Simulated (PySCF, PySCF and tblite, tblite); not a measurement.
**C5H7FOSi: a path driven as rotation about a bond, and NMR exchange**

How fast is rotation about a bond in C5H7FOSi (`FC1=CCC=C1O[SiH3]`), and when do the exchanging lines merge?

Programs: PySCF 2.14.0 with density-fitted response routines of our own, and tblite 0.8.0. All values are computed, except where a source is named. Atoms count from 0 throughout.

## Step 1: The starting structure

15 atoms, charge 0, multiplicity 1; geometry from: force field or distance geometry start.

Bonds of the start (Å): C1–C2 1.32, C1–C5 1.44, C2–C3 1.51, C2–H8 1.08, C3–C4 1.49, C3–H10 1.09, C3–H9 1.10, C4–C5 1.33, C4–H11 1.09, C5–O6 1.37, F0–C1 1.35, O6–Si7 1.66, Si7–H12 1.49, Si7–H13 1.49, Si7–H14 1.49.

## Step 2: GFN2-xTB relaxation, start minimum

What the job is given:

```
{"job": {"xc": "GFN2-xTB", "basis": "xTB", "kind": "relax"}, "charge": 0, "multiplicity": 1}
F      0.614500     0.376100     1.928700
C     -0.284000     0.198100     0.931800
C     -1.595500     0.248100     1.107000
C     -2.266200     0.001200    -0.227300
C     -1.090000    -0.216700    -1.123400
C      0.046800    -0.094600    -0.436400
O      1.297300    -0.227600    -0.991800
Si     2.743400    -0.088500    -0.178700
H     -2.109500     0.448000     2.033300
H     -2.899700    -0.900800    -0.173500
H     -2.865400     0.851700    -0.538100
H     -1.160400    -0.432700    -2.184500
H      2.829600    -1.120300     0.894400
H      3.858300    -0.310200    -1.140300
H      2.876400     1.276100     0.397700
```

Started as:

```sh
> OMP_NUM_THREADS=1 python ens_run.py task.json out
```

The driver reads the study from task.json and runs its stages one after another.

What it wrote:

```text
step      E/eV     max force
  0    -675.44560    1.933
  1    -675.50638    0.908
  2    -675.53806    0.547
  3    -675.56339    0.426
  4    -675.57493    0.357
  5    -675.58484    0.338
  6    -675.59643    0.336
  7    -675.60787    0.304
  8    -675.61553    0.228
  9    -675.61951    0.169
 10    -675.62247    0.166
 11    -675.62576    0.176
 12    -675.62850    0.126
 13    -675.63033    0.088
 14    -675.63152    0.081
 15    -675.63234    0.078
 16    -675.63287    0.064
 17    -675.63328    0.063
 18    -675.63373    0.050
 19    -675.63418    0.065
 20    -675.63451    0.050
 21    -675.63473    0.033
 22    -675.63492    0.047
 23    -675.63517    0.057
 24    -675.63548    0.064
 25    -675.63584    0.059
 26    -675.63626    0.065
 27    -675.63675    0.066
 28    -675.63721    0.061
 29    -675.63746    0.029
 30    -675.63755    0.025
 31    -675.63758    0.025
 32    -675.63764    0.024
 33    -675.63771    0.024
 34    -675.63776    0.018
 35    -675.63779    0.011
 36    -675.63780    0.006
 37    -675.63781    0.009
 38    -675.63782    0.009
 39    -675.63783    0.008
 40    -675.63783    0.005
 41    -675.63783    0.005
 42    -675.63784    0.004
 43    -675.63784    0.003
```

Relaxing gained 0.192 eV and moved the atoms by 0.10 Å on average (rms).

## Step 3: Relaxed scan, rotation

What the job is given:

```
{"job": {"xc": "GFN2-xTB", "basis": "xTB", "coordinate": [["t", [4, 5, 6, 7], 0.5], ["t", [1, 5, 6, 7], 0.5]], "kind": "drive"}, "charge": 0, "multiplicity": 1}
F      0.625078     0.378077     1.918868
C     -0.298044     0.198680     0.960924
C     -1.625689     0.251751     1.100883
C     -2.241157    -0.010435    -0.233451
C     -1.061896    -0.215349    -1.127926
C      0.075157    -0.090833    -0.417892
O      1.324542    -0.206116    -0.867387
Si     2.780107    -0.080951    -0.130343
H     -2.182386     0.445754     1.996893
H     -2.888648    -0.889682    -0.209912
H     -2.857443     0.829240    -0.562100
H     -1.141427    -0.428465    -2.175936
H      2.919003    -1.092808     0.915130
H      3.606789    -0.337061    -1.299910
H      2.961601     1.256188     0.431158
```

What it wrote:

```text
point  coordinate     E/eV
  0    104.800     -675.63022
  1    119.700     -675.60956
  2    134.600     -675.57842
  3    149.600     -675.54202
  4    164.700     -675.50924
  5    179.900     -675.49359
  6    195.100     -675.49737
  7    210.100     -675.51645
  8    225.100     -675.54004
  9    240.100     -675.55997
 10    255.000     -675.57022
 11    269.900     -675.57133
```

The highest point is number 5, 3.2 kcal/mol above the first.

## Step 4: Nudged elastic band, leg 1

The job, as its differences from that of step 3:

```diff
@@ -1,2 +1,2 @@
-{"job": {"xc": "GFN2-xTB", "basis": "xTB", "coordinate": [["t", [4, 5, 6, 7], 0.5], ["t", [1, 5, 6, 7], 0.5]], "kind": "drive"}, "charge": 0, "multiplicity": 1}
+{"job": {"xc": "GFN2-xTB", "basis": "xTB", "kind": "neb"}, "charge": 0, "multiplicity": 1}
 F      0.625078     0.378077     1.918868
```

What it wrote:

```text
image   E - E0 / eV
  0       0.0000
  1       0.0265
  2       0.0948
  3       0.1445
  4       0.0972
  5       0.0671
  6       0.0570
```

The highest point is number 3, 3.3 kcal/mol above the first.

## Step 5: Saddle search, leg 1

What the job is given:

```
{"job": {"xc": "GFN2-xTB", "basis": "xTB", "kind": "saddle"}, "charge": 0, "multiplicity": 1}
F      0.139237     1.181117     2.145136
C     -0.533927     0.650777     1.116012
C     -1.830508     0.330039     1.081609
C     -2.134953    -0.232873    -0.266955
C     -0.817060    -0.193145    -0.969743
C      0.113462     0.331219    -0.153469
O      1.405543     0.577205    -0.384860
Si     2.796540    -0.262382    -0.365207
H     -2.552885     0.443296     1.866529
H     -2.531473    -1.248559    -0.200813
H     -2.884047     0.368216    -0.786991
H     -0.668693    -0.540430    -1.974329
H      2.599525    -1.570735     0.258566
H      3.206445    -0.432451    -1.758915
H      3.692794     0.598707     0.393429
```

What it wrote:

```text
step      E/eV     max force
  0    -675.49333   0.0314
  1    -675.49489   0.0430
  2    -675.49680   0.1043
  3    -675.49591   0.0162
  4    -675.49739   0.0302
  5    -675.49913   0.0396
  6    -675.50121   0.0237
  7    -675.50414   0.0584
  8    -675.50244   0.0137
  9    -675.50422   0.0218
 10    -675.50618   0.0286
 11    -675.50832   0.0197
 12    -675.51132   0.0419
 13    -675.50957   0.0154
 14    -675.51133   0.0200
 15    -675.51314   0.0227
 16    -675.51486   0.0188
 17    -675.51739   0.0310
 18    -675.51965   0.0370
 19    -675.52135   0.0348
 20    -675.52336   0.0729
 21    -675.52231   0.0193
 22    -675.52361   0.0220
 23    -675.52487   0.0262
 24    -675.52606   0.0298
 25    -675.52724   0.0243
 26    -675.52860   0.0167
 27    -675.52946   0.0587
 28    -675.52916   0.0081
 29    -675.52963   0.0178
 30    -675.52981   0.0205
 31    -675.52984   0.0010
lowest wavenumbers (cm-1): -45.2 92.9 99.3 219.8 250.6 290.8
```

Point group C1; 1 imaginary mode, 45i cm⁻¹, carried by Si7, O6, F0, H12. Steps downhill from it reached both ends.

## Step 6: Shieldings, start: PBE0/pcSseg-1

What the job is given:

```
{"job": {"kind": "nmr", "xc": "PBE0", "basis": "pcSseg-1", "pop": false}, "charge": 0, "multiplicity": 1}
F      0.625078     0.378077     1.918868
C     -0.298044     0.198680     0.960924
C     -1.625689     0.251751     1.100883
C     -2.241157    -0.010435    -0.233451
C     -1.061896    -0.215349    -1.127926
C      0.075157    -0.090833    -0.417892
O      1.324542    -0.206116    -0.867387
Si     2.780107    -0.080951    -0.130343
H     -2.182386     0.445754     1.996893
H     -2.888648    -0.889682    -0.209912
H     -2.857443     0.829240    -0.562100
H     -1.141427    -0.428465    -2.175936
H      2.919003    -1.092808     0.915130
H      3.606789    -0.337061    -1.299910
H      2.961601     1.256188     0.431158
```

What it wrote:

```text
coarse grid: 13568 points
cycle   1  E = -658.5388149485  dE =  1.399e+00  |g| = 7.333e-01  |ddm| = 3.691e+00
cycle   2  E = -658.4361159023  dE =  1.027e-01  |g| = 1.053e+00  |ddm| = 1.409e+00
cycle   3  E = -658.6333887961  dE = -1.973e-01  |g| = 1.052e-01  |ddm| = 9.391e-01
cycle   4  E = -658.6354948238  dE = -2.106e-03  |g| = 3.876e-02  |ddm| = 1.242e-01
cycle   5  E = -658.6357952633  dE = -3.004e-04  |g| = 1.203e-02  |ddm| = 4.008e-02
cycle   6  E = -658.6358249081  dE = -2.964e-05  |g| = 4.988e-03  |ddm| = 1.419e-02
cycle   7  E = -658.6358310388  dE = -6.131e-06  |g| = 4.966e-04  |ddm| = 4.461e-03
final grid: 128384 points
cycle   8  E = -658.6987421424  dE = -2.803e-05  |g| = 9.361e-03  |ddm| = 3.120e-02
cycle   9  E = -658.6987210518  dE =  2.109e-05  |g| = 1.436e-02  |ddm| = 1.796e-02
cycle  10  E = -658.6987590896  dE = -3.804e-05  |g| = 1.231e-03  |ddm| = 1.127e-02
cycle  11  E = -658.6987594084  dE = -3.188e-07  |g| = 3.070e-04  |ddm| = 1.380e-03
cycle  12  E = -658.6987594251  dE = -1.672e-08  |g| = 1.545e-04  |ddm| = 3.507e-04
cycle  13  E = -658.6987594306  dE = -5.469e-09  |g| = 2.428e-05  |ddm| = 1.367e-04
cycle  14  E = -658.6987594307  dE = -1.255e-10  |g| = 7.233e-06  |ddm| = 2.613e-05
converged SCF energy = -658.6987594307

GIAO shielding tensors (ppm)
atom      isotropic    diamagn.    paramagn.     s11        s22        s33       span
  0 F      314.690     474.960    -160.271    211.140    310.229    422.701    211.562
  1 C       18.980     252.187    -233.207    -68.197     61.745     63.392    131.588
  2 C       73.440     258.310    -184.869     -7.759     69.481    158.599    166.358
  3 C      154.540     251.580     -97.040    136.736    159.482    167.403     30.667
  4 C       71.536     255.542    -184.007    -11.381     70.578    155.411    166.792
  5 C       32.359     252.141    -219.782    -59.594     61.585     95.087    154.680
  6 O      259.906     395.870    -135.964    159.278    259.057    361.383    202.105
  7 Si     383.047     879.391    -496.344    342.680    353.667    452.794    110.114
  8 H       25.857      31.170      -5.313     23.765     25.882     27.923      4.158
  9 H       28.740      28.679       0.061     24.401     25.937     35.880     11.479
 10 H       28.740      28.688       0.052     24.402     25.938     35.880     11.478
 11 H       26.032      32.187      -6.155     23.589     26.169     28.337      4.747
 12 H       26.486      29.217      -2.730     23.373     25.139     30.947      7.574
 13 H       26.732      28.773      -2.041     22.684     25.557     31.957      9.273
 14 H       26.488      29.222      -2.734     23.378     25.135     30.950      7.573
```

It took 17 s on 1 thread of Arm Neoverse V2, shared host; peak memory 0.82 GiB.

Key values: HOMO -6.31 eV, LUMO -0.54 eV; dipole 0.99 D.

## Step 7: Shieldings, saddle of leg 1: PBE0/pcSseg-1

What the job is given:

```
{"job": {"kind": "nmr", "xc": "PBE0", "basis": "pcSseg-1", "pop": false}, "charge": 0, "multiplicity": 1}
F      0.020017     0.899071     2.354493
C     -0.583496     0.514635     1.222770
C     -1.875592     0.208435     1.067747
C     -2.095293    -0.176406    -0.357608
C     -0.737766    -0.045456    -0.967646
C      0.139620     0.365549    -0.036492
O      1.441424     0.646968    -0.164412
Si     2.776264    -0.258620    -0.369773
H     -2.645076     0.225768     1.814593
H     -2.480245    -1.194880    -0.442942
H     -2.821461     0.479764    -0.842359
H     -0.526082    -0.251647    -1.999008
H      2.973569    -1.145771     0.776909
H      2.657646    -1.075663    -1.580057
H      3.756472     0.808254    -0.476212
```

What it wrote:

```text
coarse grid: 13568 points
cycle   1  E = -658.5360099280  dE =  1.389e+00  |g| = 7.350e-01  |ddm| = 3.646e+00
cycle   2  E = -658.4422496394  dE =  9.376e-02  |g| = 1.039e+00  |ddm| = 1.344e+00
cycle   3  E = -658.6306823598  dE = -1.884e-01  |g| = 1.057e-01  |ddm| = 8.646e-01
cycle   4  E = -658.6326975454  dE = -2.015e-03  |g| = 4.089e-02  |ddm| = 1.191e-01
cycle   5  E = -658.6330357725  dE = -3.382e-04  |g| = 1.441e-02  |ddm| = 4.281e-02
cycle   6  E = -658.6330836964  dE = -4.792e-05  |g| = 4.651e-03  |ddm| = 1.666e-02
cycle   7  E = -658.6330887838  dE = -5.087e-06  |g| = 8.749e-04  |ddm| = 4.573e-03
final grid: 128384 points
cycle   8  E = -658.6965620144  dE = -2.888e-05  |g| = 9.605e-03  |ddm| = 3.080e-02
cycle   9  E = -658.6965397052  dE =  2.231e-05  |g| = 1.473e-02  |ddm| = 1.774e-02
cycle  10  E = -658.6965800344  dE = -4.033e-05  |g| = 1.261e-03  |ddm| = 1.135e-02
cycle  11  E = -658.6965803749  dE = -3.405e-07  |g| = 3.393e-04  |ddm| = 1.458e-03
cycle  12  E = -658.6965803961  dE = -2.124e-08  |g| = 1.585e-04  |ddm| = 3.760e-04
cycle  13  E = -658.6965804017  dE = -5.572e-09  |g| = 2.459e-05  |ddm| = 1.351e-04
cycle  14  E = -658.6965804018  dE = -1.232e-10  |g| = 8.606e-06  |ddm| = 2.906e-05
converged SCF energy = -658.6965804018

GIAO shielding tensors (ppm)
atom      isotropic    diamagn.    paramagn.     s11        s22        s33       span
  0 F      307.897     472.908    -165.010    197.415    301.857    424.420    227.006
  1 C       18.004     248.638    -230.634    -70.960     60.122     64.852    135.812
  2 C       73.455     260.021    -186.566     -9.487     71.023    158.828    168.315
  3 C      154.794     251.325     -96.532    136.933    159.552    167.897     30.964
  4 C       70.177     256.011    -185.834    -17.192     69.569    158.153    175.345
  5 C       29.608     251.457    -221.848    -64.992     61.312     92.506    157.499
  6 O      270.022     397.804    -127.782    207.367    244.269    358.430    151.064
  7 Si     383.593     880.219    -496.626    342.385    348.979    459.416    117.031
  8 H       25.875      30.614      -4.739     23.799     25.949     27.878      4.079
  9 H       28.838      29.364      -0.526     24.538     26.133     35.844     11.307
 10 H       28.753      28.454       0.299     24.338     26.005     35.916     11.577
 11 H       25.977      33.059      -7.082     23.648     25.910     28.373      4.725
 12 H       26.677      29.427      -2.749     23.032     25.605     31.396      8.363
 13 H       26.588      29.647      -3.059     23.025     25.525     31.214      8.190
 14 H       26.625      29.015      -2.389     23.336     24.812     31.728      8.392
```

Run time: 17 s. Hardware: 1 thread of Arm Neoverse V2, shared host; peak memory 0.84 GiB.

In short: HOMO -6.41 eV, LUMO -0.53 eV; dipole 2.09 D.

## Step 8: Shieldings, end: PBE0/pcSseg-1

What the job is given:

```
{"job": {"kind": "nmr", "xc": "PBE0", "basis": "pcSseg-1", "pop": false}, "charge": 0, "multiplicity": 1}
F     -0.252376     1.516623     2.306075
C     -0.699978     0.801269     1.267615
C     -1.977166     0.539382     0.971440
C     -2.009458    -0.289474    -0.269426
C     -0.565391    -0.448819    -0.617682
C      0.194635     0.192438     0.286954
O      1.521460     0.313956     0.368888
Si     2.731830    -0.249379    -0.565194
H     -2.848812     0.854544     1.510888
H     -2.493776    -1.252798    -0.094912
H     -2.566535     0.206160    -1.067546
H     -0.213413    -0.998433    -1.469493
H      2.703215    -1.712841    -0.607408
H      2.603820     0.265916    -1.929894
H      3.857763     0.299014     0.170025
```

What it wrote:

```text
coarse grid: 13568 points
cycle   1  E = -658.5395656778  dE =  1.392e+00  |g| = 7.273e-01  |ddm| = 3.659e+00
cycle   2  E = -658.4501947859  dE =  8.937e-02  |g| = 1.024e+00  |ddm| = 1.476e+00
cycle   3  E = -658.6325619188  dE = -1.824e-01  |g| = 1.087e-01  |ddm| = 9.473e-01
cycle   4  E = -658.6346197321  dE = -2.058e-03  |g| = 4.441e-02  |ddm| = 1.189e-01
cycle   5  E = -658.6350194042  dE = -3.997e-04  |g| = 1.617e-02  |ddm| = 4.716e-02
cycle   6  E = -658.6350816659  dE = -6.226e-05  |g| = 4.463e-03  |ddm| = 1.873e-02
cycle   7  E = -658.6350861464  dE = -4.481e-06  |g| = 1.100e-03  |ddm| = 4.659e-03
final grid: 128384 points
cycle   8  E = -658.6990086330  dE = -2.770e-05  |g| = 9.352e-03  |ddm| = 2.838e-02
cycle   9  E = -658.6989864669  dE =  2.217e-05  |g| = 1.450e-02  |ddm| = 1.791e-02
cycle  10  E = -658.6990257945  dE = -3.933e-05  |g| = 1.258e-03  |ddm| = 1.153e-02
cycle  11  E = -658.6990261411  dE = -3.466e-07  |g| = 3.652e-04  |ddm| = 1.546e-03
cycle  12  E = -658.6990261665  dE = -2.541e-08  |g| = 1.503e-04  |ddm| = 3.901e-04
cycle  13  E = -658.6990261713  dE = -4.797e-09  |g| = 2.553e-05  |ddm| = 1.295e-04
cycle  14  E = -658.6990261714  dE = -1.337e-10  |g| = 1.059e-05  |ddm| = 3.110e-05
converged SCF energy = -658.6990261714

GIAO shielding tensors (ppm)
atom      isotropic    diamagn.    paramagn.     s11        s22        s33       span
  0 F      307.523     472.006    -164.483    196.501    300.951    425.115    228.614
  1 C       18.124     249.255    -231.131    -71.045     61.190     64.229    135.274
  2 C       73.061     260.098    -187.038     -9.973     71.257    157.897    167.870
  3 C      155.006     250.407     -95.401    137.811    160.038    167.169     29.359
  4 C       77.875     259.087    -181.212     -1.961     76.646    158.940    160.901
  5 C       28.777     251.310    -222.533    -65.732     57.561     94.503    160.235
  6 O      255.945     396.087    -140.143    154.815    252.372    360.647    205.832
  7 Si     388.448     879.902    -491.453    348.737    352.766    463.842    115.105
  8 H       25.852      30.287      -4.434     23.728     26.011     27.818      4.090
  9 H       28.786      28.988      -0.203     24.306     26.156     35.896     11.590
 10 H       28.787      29.005      -0.218     24.305     26.156     35.899     11.593
 11 H       26.349      34.099      -7.750     23.785     26.549     28.712      4.927
 12 H       26.623      29.501      -2.878     23.699     24.889     31.281      7.582
 13 H       26.622      29.513      -2.890     23.698     24.890     31.280      7.582
 14 H       26.711      28.873      -2.162     22.690     25.524     31.918      9.228
```

Run time: 17 s. Hardware: 1 thread of Arm Neoverse V2, shared host; peak memory 0.84 GiB.

Key values: HOMO -6.37 eV, LUMO -0.48 eV; dipole 2.41 D.

## Step 9: Barriers, rates and exchange

What the job is given:

```
{"job": {"smiles": "FC1=CCC=C1O[SiH3]", "charge": 0, "mult": 1, "motion": "rotation", "what": "enol ether", "atoms": [5, 6], "drives": [{"terms": [["t", [4, 5, 6, 7], 0.5], ["t", [1, 5, 6, 7], 0.5]], "by": 180, "n": 12}], "study": "path", "level": {"kind": "nmr", "xc": "PBE0", "basis": "pcSseg-1"}, "fields": [90, 100, 250], "first": 1, "seed": 566, "kind": "path"}, "charge": 0, "multiplicity": 1}
F      0.625078     0.378077     1.918868
C     -0.298044     0.198680     0.960924
C     -1.625689     0.251751     1.100883
C     -2.241157    -0.010435    -0.233451
C     -1.061896    -0.215349    -1.127926
C      0.075157    -0.090833    -0.417892
O      1.324542    -0.206116    -0.867387
Si     2.780107    -0.080951    -0.130343
H     -2.182386     0.445754     1.996893
H     -2.888648    -0.889682    -0.209912
H     -2.857443     0.829240    -0.562100
H     -1.141427    -0.428465    -2.175936
H      2.919003    -1.092808     0.915130
H      3.606789    -0.337061    -1.299910
H      2.961601     1.256188     0.431158
```

What it wrote:

```text
stationary points (kcal/mol above the start)
  n  kind          group   xTB      DFT    lowest mode
  0  minimum      Cs       0.00     0.00      60.2
  1  saddle       C1       2.49     1.50     -45.2
  2  minimum      Cs       1.31    -0.07      58.4

GFN2-xTB energies: T/K, barrier G, reaction G (kcal/mol), k forward, k back (1/s)
 150.00     2.25     1.07   3.28e+09   1.18e+11
 200.00     2.31     1.03    2.5e+10    3.3e+11
 250.00     2.39     0.99   8.56e+10   6.22e+11
 298.15     2.47     0.95   1.91e+11   9.46e+11
 350.00     2.58     0.91   3.57e+11   1.32e+12
 400.00     2.70     0.87    5.6e+11   1.68e+12
 500.00     2.96     0.81   1.06e+12   2.39e+12

PBE0/pcSseg-1 + D3(BJ) energies: T/K, barrier G, reaction G (kcal/mol), k forward, k back (1/s)
 150.00     1.26    -0.32   9.22e+10   3.19e+10
 200.00     1.32    -0.36   3.05e+11   1.24e+11
 250.00     1.39    -0.40   6.33e+11   2.83e+11
 298.15     1.48    -0.44   1.02e+12   4.89e+11
 350.00     1.59    -0.48   1.49e+12   7.51e+11
 400.00     1.70    -0.51   1.96e+12   1.03e+12
 500.00     1.96    -0.58   2.89e+12   1.61e+12
```

Barriers by level (kcal/mol; entropies in cal/(mol K)). Zero-point and thermal terms come from xTB in every row. ΔG‡ leaves symmetry out; the rate counts equivalent paths (a factor of 2); effective ΔG‡, where given, is the barrier that would give that rate by Eyring's equation alone:

```
                 level   ΔE‡  with zero-point   ΔH‡   ΔS‡  ΔG‡ (298 K)  ΔE of reaction  k at 298 K (1/s)  effective ΔG‡
              GFN2-xTB  2.49             2.20  1.81  -2.2         2.47            1.31           1.9e+11           2.06
PBE0/pcSseg-1 + D3(BJ)  1.50             1.21  0.81  -2.2         1.48           -0.07             1e+12           1.07
```

Sites that the driver pairs across this motion, and where their lines would merge (no couplings; faster rotations or exchange between molecules can average them sooner):

```
  nucleus        sites: shielding (ppm)  proton frequency (MHz)  spread (Hz)  coalescence (K)  lines at 298 K
 $^{19}$F    F0: 314.7; F0 (end): 307.5                     250         1687         below 40               –
 $^{13}$C      C4: 71.5; C4 (end): 77.9                     250          399         below 40               –
$^{29}$Si  Si7: 383.0; Si7 (end): 388.4                     250          268         below 40               –
 $^{13}$C      C5: 32.4; C5 (end): 28.8                     250          225         below 40               –
 $^{17}$O    O6: 259.9; O6 (end): 255.9                     250          134         below 40               –
  $^{1}$H  H11: 26.03; H11 (end): 26.35                     250           79         below 40               –
 $^{13}$C      C1: 19.0; C1 (end): 18.1                     250           54         below 40               –
 $^{13}$C    C3: 154.5; C3 (end): 155.0                     250           29         below 40               –
```

Rows that set an atom against itself at the end compare its shielding in the two forms.

Lines of quadrupolar nuclei are broad, so their coalescence could hardly be seen.

(Continued in part 2 of 2.)
